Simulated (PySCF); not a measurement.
# C5H3CoO4Se (Co(SeMe)(CO)4): the cost of one run

Computed with PySCF 2.14.0 and routines of our own; the level stands in each step. Atoms count from 0.

1 further run of the same task is left out (for a basis unfit for spin-orbit shieldings).

### 1 The starting structure

14 atoms, charge 0, multiplicity 1; geometry from: GFN2-xTB.

### 2 NMR shieldings: PBE/pcSseg-1 Co:x2c-SVPall-2c Se:us-x2c-TZVPall-2c, spin-free

The job: settings as JSON, then the geometry in Å.

```
{"job": {"kind": "hnmr", "xc": "PBE", "basis": {"default": "pcSseg-1", "Co": "x2c-SVPall-2c", "Se": "us-x2c-TZVPall-2c"}, "rel": "sf"}, "charge": 0, "multiplicity": 1}
Co     0.975790     0.251820    -0.549190
Se    -0.195760    -0.022860     1.743250
C     -2.076130    -0.281990     1.243400
H     -2.407090     0.541620     0.616590
H     -2.644700    -0.298700     2.170420
H     -2.183090    -1.232970     0.726310
C     -0.245980     0.093590    -1.838340
O     -1.051990    -0.029750    -2.635350
C      2.720350    -0.016470    -0.253090
O      3.824720    -0.197060    -0.045970
C      1.094410     2.011280    -0.634080
O      1.150180     3.146910    -0.646500
C      0.610600    -1.418400    -0.014240
O      0.428670    -2.547020     0.116800
```

Method: PBE/pcSseg-1 Co:x2c-SVPall-2c Se:us-x2c-TZVPall-2c GIAO NMR shielding, spin-free X2C, Gaussian nuclei, gas phase.

Launch:

```console
$ OMP_NUM_THREADS=1 python heavy_run.py task.json out
```

One launch serves the whole session: the jobs run in the order shown.

**Question.** How long does this job take on 1 thread of Intel Xeon at 2.50GHz, shared host, and how much memory does it need?

About 3.8 min, with a peak of 1.5 GiB.
